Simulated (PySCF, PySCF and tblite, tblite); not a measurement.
# C6H9N: a scan of pyramidal angle, part 3 of 4

PySCF and tblite. Atoms count from 0.

## Step 14: Couplings, coordinate held at -42.9: B3LYP/pcJ-1+6-31G*

What the job is given:

```
{"job": {"kind": "j", "xc": "B3LYP", "basis": {"default": "6-31G*", "H": "pcJ-1", "N": "pcJ-1"}, "nuclei": ["H", "N"], "every": 2, "pop": false}, "charge": 0, "multiplicity": 1}
C      3.174540     0.982279    -0.163799
C      2.143560     0.461927     0.150707
C      0.900141    -0.173077     0.510399
C     -0.319681     0.758292     0.564783
N     -0.837202     0.221044    -0.718437
C     -2.178985    -0.302573    -0.555065
C      0.170717    -0.866457    -0.650001
H      4.080675     1.437095    -0.431952
H      1.049074    -0.789841     1.399802
H     -0.105646     1.827525     0.510961
H     -0.974386     0.562084     1.418887
H     -2.272423    -0.981152     0.304896
H     -2.869275     0.531121    -0.421731
H     -2.463396    -0.841736    -1.459361
H      0.741012    -0.962002    -1.576195
H     -0.248175    -1.839965    -0.379387
```

What it wrote:

```text
coarse grid: 13160 points
cycle   1  E = -288.6806047336  dE =  9.174e-01  |g| = 4.437e-01  |ddm| = 3.787e+00
cycle   2  E = -288.6833403106  dE = -2.736e-03  |g| = 4.384e-01  |ddm| = 1.017e+00
cycle   3  E = -288.7329097488  dE = -4.957e-02  |g| = 9.955e-02  |ddm| = 5.406e-01
cycle   4  E = -288.7346212196  dE = -1.711e-03  |g| = 4.057e-02  |ddm| = 1.021e-01
cycle   5  E = -288.7349173370  dE = -2.961e-04  |g| = 1.859e-02  |ddm| = 4.349e-02
cycle   6  E = -288.7349967352  dE = -7.940e-05  |g| = 5.620e-03  |ddm| = 1.966e-02
cycle   7  E = -288.7350041948  dE = -7.460e-06  |g| = 8.148e-04  |ddm| = 4.664e-03
final grid: 126592 points
cycle   8  E = -288.6963214372  dE = -4.235e-05  |g| = 7.248e-03  |ddm| = 3.836e-02
cycle   9  E = -288.6963160846  dE =  5.353e-06  |g| = 8.569e-03  |ddm| = 1.406e-02
cycle  10  E = -288.6963347457  dE = -1.866e-05  |g| = 1.109e-03  |ddm| = 8.125e-03
cycle  11  E = -288.6963349777  dE = -2.319e-07  |g| = 5.858e-04  |ddm| = 1.386e-03
cycle  12  E = -288.6963350590  dE = -8.133e-08  |g| = 1.511e-04  |ddm| = 5.955e-04
cycle  13  E = -288.6963350648  dE = -5.776e-09  |g| = 2.572e-05  |ddm| = 1.722e-04
cycle  14  E = -288.6963350649  dE = -1.488e-10  |g| = 7.620e-06  |ddm| = 2.449e-05
converged SCF energy = -288.6963350649

Indirect spin-spin couplings (Hz)
  i      j    bonds     total        FC       PSO       DSO        SD
  4 N    8 H    3     -2.166    -2.290    -0.096     0.175     0.045
  4 N    9 H    2     -5.387    -5.248    -0.171     0.024     0.008
  4 N   10 H    2     -0.027     0.374    -0.416     0.068    -0.052
  4 N   11 H    2      0.028     0.148    -0.206     0.080     0.006
  4 N   12 H    2     -2.305    -2.242    -0.082     0.030    -0.011
  4 N   13 H    2     -2.398    -2.338    -0.080     0.031    -0.011
  4 N   14 H    2     -5.398    -5.260    -0.171     0.023     0.009
  4 N   15 H    2     -0.011     0.391    -0.417     0.068    -0.053
  7 H    8 H    4     -4.312    -3.750     0.987    -1.550         -
  7 H   10 H    5     -0.442    -0.025     0.783    -1.201         -
  7 H   11 H    7     -0.322    -0.059     0.581    -0.845         -
  7 H   12 H    7     -0.310    -0.084     0.520    -0.746         -
  7 H   13 H    7     -0.307    -0.082     0.517    -0.742         -
  7 H   15 H    5     -0.459    -0.041     0.778    -1.195         -
  8 H    9 H    3      3.743     4.350     1.397    -2.003         -
  8 H   10 H    3     10.803    10.593    -0.171     0.381         -
  8 H   11 H    5     -0.255    -0.330    -0.139     0.214         -
  8 H   12 H    5     -0.404    -0.107     0.964    -1.261         -
  8 H   13 H    5     -0.408    -0.109     0.970    -1.269         -
  8 H   14 H    3      3.786     4.395     1.400    -2.009         -
  8 H   15 H    3     10.740    10.536    -0.160     0.364         -
  9 H   10 H    2     -9.824    -9.335     1.604    -2.093         -
  9 H   11 H    4     -0.776    -0.348     1.169    -1.597         -
  9 H   13 H    4     -0.571    -0.161     1.461    -1.871         -
  9 H   14 H    4      0.274     0.694     1.150    -1.570         -
  9 H   15 H    4     -1.380    -0.668     1.738    -2.449         -
 10 H   11 H    4      0.235    -0.328    -1.355     1.918         -
 10 H   13 H    4     -0.456     0.015     1.279    -1.750         -
 10 H   14 H    4     -1.399    -0.687     1.737    -2.449         -
 10 H   15 H    4     -0.707    -0.536     0.349    -0.520         -
 11 H   12 H    2    -10.760   -10.135     1.757    -2.382         -
 11 H   13 H    2    -10.743   -10.120     1.756    -2.379         -
 11 H   14 H    4     -0.776    -0.350     1.166    -1.592         -
 11 H   15 H    4      0.233    -0.333    -1.361     1.927         -
 12 H   13 H    2    -14.995   -14.337     1.866    -2.524         -
 12 H   14 H    4     -0.555    -0.146     1.467    -1.877         -
 12 H   15 H    4     -0.463     0.006     1.278    -1.747         -
 14 H   15 H    2     -9.829    -9.339     1.604    -2.094         -
```

Run time: 15 s. Hardware: 1 thread of AMD EPYC 9R45, shared host; peak memory 0.91 GiB.

This run: HOMO -6.22 eV, LUMO 0.98 eV; dipole 1.45 D.

## Step 15: Couplings, coordinate held at 0.3: B3LYP/pcJ-1+6-31G*

What the job is given:

```
{"job": {"kind": "j", "xc": "B3LYP", "basis": {"default": "6-31G*", "H": "pcJ-1", "N": "pcJ-1"}, "nuclei": ["H", "N"], "every": 2, "pop": false}, "charge": 0, "multiplicity": 1}
C      3.043040     1.151559    -0.313525
C      2.132096     0.487915     0.090393
C      1.008205    -0.290142     0.544506
C     -0.270679     0.522860     0.860511
N     -0.930686    -0.195937    -0.189207
C     -2.258259    -0.132792    -0.690174
C      0.198060    -0.991573    -0.572705
H      3.851143     1.726020    -0.655824
H      1.314804    -0.958261     1.350968
H     -0.171932     1.605638     0.694493
H     -0.687872     0.357882     1.864681
H     -2.941228     0.137785     0.118145
H     -2.379514     0.604816    -1.501639
H     -2.549145    -1.112165    -1.076244
H      0.575117    -0.808347    -1.589562
H      0.065106    -2.074914    -0.437602
```

What it wrote:

```text
coarse grid: 13160 points
cycle   1  E = -288.6768356088  dE =  9.882e-01  |g| = 4.419e-01  |ddm| = 3.885e+00
cycle   2  E = -288.6717320868  dE =  5.104e-03  |g| = 4.798e-01  |ddm| = 1.022e+00
cycle   3  E = -288.7282192074  dE = -5.649e-02  |g| = 9.738e-02  |ddm| = 5.839e-01
cycle   4  E = -288.7299716285  dE = -1.752e-03  |g| = 3.214e-02  |ddm| = 1.120e-01
cycle   5  E = -288.7301211281  dE = -1.495e-04  |g| = 1.883e-02  |ddm| = 3.705e-02
cycle   6  E = -288.7302070334  dE = -8.591e-05  |g| = 3.948e-03  |ddm| = 1.895e-02
cycle   7  E = -288.7302108366  dE = -3.803e-06  |g| = 6.379e-04  |ddm| = 3.509e-03
final grid: 126592 points
cycle   8  E = -288.6915050555  dE = -3.863e-05  |g| = 6.580e-03  |ddm| = 2.950e-02
cycle   9  E = -288.6915010894  dE =  3.966e-06  |g| = 7.575e-03  |ddm| = 1.404e-02
cycle  10  E = -288.6915160562  dE = -1.497e-05  |g| = 1.501e-03  |ddm| = 8.535e-03
cycle  11  E = -288.6915165615  dE = -5.053e-07  |g| = 4.901e-04  |ddm| = 1.583e-03
cycle  12  E = -288.6915166148  dE = -5.335e-08  |g| = 1.814e-04  |ddm| = 5.546e-04
cycle  13  E = -288.6915166223  dE = -7.444e-09  |g| = 3.563e-05  |ddm| = 1.719e-04
cycle  14  E = -288.6915166225  dE = -2.418e-10  |g| = 7.899e-06  |ddm| = 3.668e-05
converged SCF energy = -288.6915166225

Indirect spin-spin couplings (Hz)
  i      j    bonds     total        FC       PSO       DSO        SD
  4 N    8 H    3     -2.039    -2.021    -0.173     0.123     0.032
  4 N    9 H    2     -0.378    -0.195    -0.239     0.043     0.013
  4 N   10 H    2     -0.884    -0.700    -0.243     0.047     0.013
  4 N   11 H    2      0.811     0.955    -0.148     0.022    -0.017
  4 N   12 H    2     -0.913    -0.884    -0.105     0.045     0.031
  4 N   13 H    2      0.838     0.984    -0.149     0.021    -0.018
  4 N   14 H    2     -0.382    -0.199    -0.239     0.043     0.013
  4 N   15 H    2     -0.885    -0.702    -0.243     0.047     0.013
  7 H    8 H    4     -4.105    -3.543     1.001    -1.563         -
  7 H   10 H    5     -0.456    -0.051     0.743    -1.148         -
  7 H   11 H    7     -0.277    -0.043     0.525    -0.759         -
  7 H   12 H    7     -0.163     0.008     0.288    -0.460         -
  7 H   13 H    7     -0.278    -0.044     0.523    -0.757         -
  7 H   15 H    5     -0.457    -0.051     0.743    -1.148         -
  8 H    9 H    3      4.030     4.689     1.514    -2.173         -
  8 H   10 H    3      8.893     8.716    -0.131     0.308         -
  8 H   12 H    5     -0.316     0.041     1.192    -1.550         -
  8 H   14 H    3      4.028     4.687     1.514    -2.172         -
  8 H   15 H    3      8.892     8.716    -0.131     0.308         -
  9 H   10 H    2     -4.463    -4.027     1.605    -2.041         -
  9 H   11 H    4      0.439     0.508     0.228    -0.297         -
  9 H   12 H    4      2.305     2.313     0.045    -0.053         -
  9 H   13 H    4     -0.468    -0.048     1.435    -1.855         -
  9 H   14 H    4     -1.322    -1.007     0.768    -1.083         -
  9 H   15 H    4      0.998     1.676     1.757    -2.435         -
 10 H   11 H    4      0.844     0.664    -0.492     0.671         -
 10 H   12 H    4      1.738     2.086     1.109    -1.457         -
 10 H   14 H    4      1.001     1.679     1.756    -2.435         -
 10 H   15 H    4     -1.247    -0.919     0.826    -1.155         -
 11 H   12 H    2    -11.181   -10.566     1.865    -2.480         -
 11 H   13 H    2    -15.927   -15.256     1.866    -2.537         -
 11 H   14 H    4     -0.449    -0.028     1.435    -1.855         -
 12 H   13 H    2    -11.249   -10.634     1.866    -2.481         -
 12 H   14 H    4      2.301     2.312     0.054    -0.065         -
 12 H   15 H    4      1.733     2.082     1.115    -1.465         -
 13 H   14 H    4      0.418     0.483     0.218    -0.283         -
 13 H   15 H    4      0.823     0.644    -0.492     0.672         -
 14 H   15 H    2     -4.483    -4.048     1.604    -2.039         -
```

It took 15 s on 1 thread of AMD EPYC 9R45, shared host; peak memory 1 GiB.

Key values: HOMO -5.16 eV, LUMO 1.04 eV; dipole 0.63 D.

## Step 16: Couplings, coordinate held at 42.8: B3LYP/pcJ-1+6-31G*

What the job is given:

```
{"job": {"kind": "j", "xc": "B3LYP", "basis": {"default": "6-31G*", "H": "pcJ-1", "N": "pcJ-1"}, "nuclei": ["H", "N"], "every": 2, "pop": false}, "charge": 0, "multiplicity": 1}
C      2.942915     1.193581    -0.384877
C      2.063636     0.507054     0.050105
C      0.980745    -0.299847     0.546826
C     -0.330444     0.411894     0.910012
N     -1.107273    -0.659183     0.241622
C     -2.098404    -0.111629    -0.663075
C      0.125289    -1.055268    -0.480211
H      3.727520     1.785097    -0.751334
H      1.330558    -0.951652     1.348829
H     -0.422613     1.385142     0.416131
H     -0.560447     0.519167     1.971437
H     -2.905935     0.329523    -0.077624
H     -1.685504     0.655408    -1.333208
H     -2.511336    -0.921378    -1.265882
H      0.199369    -0.616590    -1.481016
H      0.264113    -2.135831    -0.544616
```

What it wrote:

```text
coarse grid: 13160 points
cycle   1  E = -288.6859382536  dE =  9.211e-01  |g| = 4.327e-01  |ddm| = 3.854e+00
cycle   2  E = -288.6931249294  dE = -7.187e-03  |g| = 4.073e-01  |ddm| = 9.549e-01
cycle   3  E = -288.7357773979  dE = -4.265e-02  |g| = 9.261e-02  |ddm| = 4.797e-01
cycle   4  E = -288.7371997098  dE = -1.422e-03  |g| = 4.177e-02  |ddm| = 1.057e-01
cycle   5  E = -288.7375304058  dE = -3.307e-04  |g| = 1.821e-02  |ddm| = 4.495e-02
cycle   6  E = -288.7376076738  dE = -7.727e-05  |g| = 5.237e-03  |ddm| = 1.947e-02
cycle   7  E = -288.7376139902  dE = -6.316e-06  |g| = 9.111e-04  |ddm| = 4.896e-03
final grid: 126592 points
cycle   8  E = -288.6994534159  dE = -4.578e-05  |g| = 7.260e-03  |ddm| = 3.337e-02
cycle   9  E = -288.6994479239  dE =  5.492e-06  |g| = 8.634e-03  |ddm| = 1.360e-02
cycle  10  E = -288.6994666216  dE = -1.870e-05  |g| = 1.236e-03  |ddm| = 8.028e-03
cycle  11  E = -288.6994669171  dE = -2.956e-07  |g| = 6.062e-04  |ddm| = 1.475e-03
cycle  12  E = -288.6994670049  dE = -8.773e-08  |g| = 1.495e-04  |ddm| = 6.001e-04
cycle  13  E = -288.6994670104  dE = -5.531e-09  |g| = 3.247e-05  |ddm| = 1.565e-04
cycle  14  E = -288.6994670106  dE = -2.333e-10  |g| = 8.516e-06  |ddm| = 3.089e-05
converged SCF energy = -288.6994670106

Indirect spin-spin couplings (Hz)
  i      j    bonds     total        FC       PSO       DSO        SD
  4 N    8 H    3     -0.067    -0.030    -0.114     0.045     0.033
  4 N    9 H    2      0.015     0.370    -0.388     0.063    -0.028
  4 N   10 H    2     -5.367    -5.244    -0.157     0.039    -0.005
  4 N   11 H    2     -2.269    -2.212    -0.076     0.030    -0.012
  4 N   12 H    2      0.089     0.212    -0.206     0.077     0.005
  4 N   13 H    2     -2.243    -2.184    -0.077     0.030    -0.011
  4 N   14 H    2      0.011     0.365    -0.388     0.063    -0.028
  4 N   15 H    2     -5.364    -5.240    -0.157     0.039    -0.006
  7 H    8 H    4     -3.970    -3.409     0.987    -1.548         -
  7 H   10 H    5     -0.385     0.005     0.657    -1.046         -
  7 H   11 H    7     -0.303    -0.067     0.503    -0.739         -
  7 H   12 H    7     -0.212    -0.055     0.154    -0.311         -
  7 H   13 H    7     -0.303    -0.068     0.502    -0.738         -
  7 H   15 H    5     -0.385     0.005     0.657    -1.046         -
  8 H    9 H    3      9.153     9.930     1.734    -2.510         -
  8 H   10 H    3      9.340     9.220    -0.022     0.141         -
  8 H   11 H    5     -0.251     0.031     1.129    -1.411         -
  8 H   12 H    5      0.227     0.623     1.198    -1.593         -
  8 H   13 H    5     -0.252     0.029     1.128    -1.410         -
  8 H   14 H    3      9.151     9.927     1.734    -2.510         -
  8 H   15 H    3      9.340     9.219    -0.022     0.143         -
  9 H   10 H    2     -8.646    -8.173     1.602    -2.075         -
  9 H   12 H    4      0.286    -0.351    -1.514     2.151         -
  9 H   13 H    4     -0.558    -0.109     1.235    -1.684         -
  9 H   14 H    4     -0.672    -0.713    -0.160     0.202         -
  9 H   15 H    4     -1.464    -0.758     1.694    -2.400         -
 10 H   12 H    4     -0.658    -0.261     1.067    -1.464         -
 10 H   13 H    4     -0.809    -0.382     1.448    -1.875         -
 10 H   14 H    4     -1.465    -0.758     1.693    -2.400         -
 10 H   15 H    4      1.475     1.968     1.398    -1.890         -
 11 H   12 H    2    -10.848   -10.221     1.759    -2.385         -
 11 H   13 H    2    -14.997   -14.325     1.868    -2.539         -
 11 H   14 H    4     -0.555    -0.105     1.237    -1.687         -
 11 H   15 H    4     -0.812    -0.385     1.445    -1.872         -
 12 H   13 H    2    -10.870   -10.243     1.758    -2.385         -
 12 H   14 H    4      0.283    -0.352    -1.510     2.145         -
 12 H   15 H    4     -0.660    -0.262     1.070    -1.468         -
 14 H   15 H    2     -8.599    -8.125     1.603    -2.077         -
```

Run time: 15 s. Hardware: 1 thread of AMD EPYC 9R45, shared host; peak memory 0.91 GiB.

Key values: HOMO -6.33 eV, LUMO 1.15 eV; dipole 0.66 D.

## Step 17: Couplings, coordinate held at -26.4: B3LYP/pcJ-1+6-31G*

What the job is given:

```
{"job": {"kind": "j", "xc": "B3LYP", "basis": {"default": "6-31G*", "H": "pcJ-1", "N": "pcJ-1"}, "nuclei": ["H", "N"], "every": 2, "pop": false}, "charge": 0, "multiplicity": 1}
C      3.045686     1.145822    -0.307720
C      2.128914     0.486475     0.089348
C      0.999690    -0.287198     0.539772
C     -0.270481     0.548905     0.816363
N     -0.824263     0.057602    -0.427014
C     -2.222923    -0.132290    -0.685197
C      0.195109    -0.955167    -0.598299
H      3.855364     1.718508    -0.648824
H      1.298182    -0.956263     1.348871
H     -0.137764     1.634039     0.838839
H     -0.811223     0.232133     1.721822
H     -2.816259     0.082018     0.209000
H     -2.558287     0.532154    -1.487705
H     -2.424231    -1.164616    -0.986367
H      0.660496    -0.945150    -1.587709
H     -0.125773    -1.981230    -0.360135
```

What it wrote:

```text
coarse grid: 13160 points
cycle   1  E = -288.6782366914  dE =  9.620e-01  |g| = 4.494e-01  |ddm| = 3.819e+00
cycle   2  E = -288.6739450457  dE =  4.292e-03  |g| = 4.800e-01  |ddm| = 1.057e+00
cycle   3  E = -288.7316861118  dE = -5.774e-02  |g| = 1.011e-01  |ddm| = 5.943e-01
cycle   4  E = -288.7335654117  dE = -1.879e-03  |g| = 3.236e-02  |ddm| = 1.021e-01
cycle   5  E = -288.7337291145  dE = -1.637e-04  |g| = 1.701e-02  |ddm| = 3.570e-02
cycle   6  E = -288.7337955809  dE = -6.647e-05  |g| = 5.124e-03  |ddm| = 1.825e-02
cycle   7  E = -288.7338020805  dE = -6.500e-06  |g| = 6.508e-04  |ddm| = 4.367e-03
final grid: 126592 points
cycle   8  E = -288.6948147566  dE = -3.969e-05  |g| = 6.931e-03  |ddm| = 2.841e-02
cycle   9  E = -288.6948098550  dE =  4.902e-06  |g| = 8.104e-03  |ddm| = 1.430e-02
cycle  10  E = -288.6948269373  dE = -1.708e-05  |g| = 1.476e-03  |ddm| = 8.793e-03
cycle  11  E = -288.6948274151  dE = -4.777e-07  |g| = 5.217e-04  |ddm| = 1.574e-03
cycle  12  E = -288.6948274773  dE = -6.224e-08  |g| = 1.690e-04  |ddm| = 5.692e-04
cycle  13  E = -288.6948274839  dE = -6.561e-09  |g| = 3.710e-05  |ddm| = 1.588e-04
cycle  14  E = -288.6948274841  dE = -2.610e-10  |g| = 8.875e-06  |ddm| = 3.498e-05
converged SCF energy = -288.6948274841

Indirect spin-spin couplings (Hz)
  i      j    bonds     total        FC       PSO       DSO        SD
  4 N    8 H    3     -4.319    -4.362    -0.157     0.168     0.031
  4 N    9 H    2     -3.983    -3.891    -0.147     0.029     0.026
  4 N   10 H    2      0.478     0.766    -0.319     0.061    -0.030
  4 N   11 H    2      1.044     1.257    -0.217     0.040    -0.036
  4 N   12 H    2     -4.708    -4.750    -0.018     0.025     0.035
  4 N   13 H    2      1.051     1.265    -0.217     0.039    -0.036
  4 N   14 H    2     -3.980    -3.888    -0.146     0.029     0.026
  4 N   15 H    2      0.479     0.768    -0.319     0.061    -0.030
  7 H    8 H    4     -4.189    -3.626     1.006    -1.569         -
  7 H   10 H    5     -0.461    -0.043     0.797    -1.215         -
  7 H   11 H    7     -0.295    -0.054     0.548    -0.789         -
  7 H   12 H    7     -0.231    -0.050     0.366    -0.547         -
  7 H   13 H    7     -0.295    -0.054     0.547    -0.787         -
  7 H   15 H    5     -0.460    -0.042     0.797    -1.215         -
  8 H    9 H    3      2.655     3.257     1.382    -1.984         -
  8 H   10 H    3      9.213     9.029    -0.132     0.316         -
  8 H   11 H    5     -0.321    -0.124     0.683    -0.880         -
  8 H   12 H    5     -0.837    -0.483     1.213    -1.568         -
  8 H   13 H    5     -0.322    -0.123     0.691    -0.890         -
  8 H   14 H    3      2.657     3.259     1.382    -1.984         -
  8 H   15 H    3      9.216     9.032    -0.133     0.317         -
  9 H   10 H    2     -5.914    -5.445     1.618    -2.087         -
  9 H   11 H    4     -0.235    -0.146     0.266    -0.355         -
  9 H   13 H    4     -0.443    -0.002     1.498    -1.938         -
  9 H   14 H    4     -0.889    -0.465     1.195    -1.619         -
  9 H   15 H    4     -0.514     0.172     1.736    -2.422         -
 10 H   11 H    4      0.415    -0.002    -1.048     1.465         -
 10 H   13 H    4      0.241     0.447     0.638    -0.844         -
 10 H   14 H    4     -0.516     0.170     1.736    -2.422         -
 10 H   15 H    4     -0.860    -0.699     0.325    -0.485         -
 11 H   12 H    2    -12.372   -11.728     1.880    -2.524         -
 11 H   13 H    2    -15.691   -15.060     1.785    -2.416         -
 11 H   14 H    4     -0.417     0.023     1.495    -1.935         -
 11 H   15 H    4      0.280     0.480     0.618    -0.818         -
 12 H   13 H    2    -12.476   -11.829     1.881    -2.528         -
 13 H   14 H    4     -0.249    -0.166     0.250    -0.333         -
 13 H   15 H    4      0.387    -0.027    -1.041     1.454         -
 14 H   15 H    2     -5.897    -5.429     1.619    -2.088         -
```

Run time: 15 s. Hardware: 1 thread of AMD EPYC 9R45, shared host; peak memory 0.99 GiB.

Key values: HOMO -5.51 eV, LUMO 1.08 eV; dipole 1.14 D.

(Part 3 of 4 ends here.)
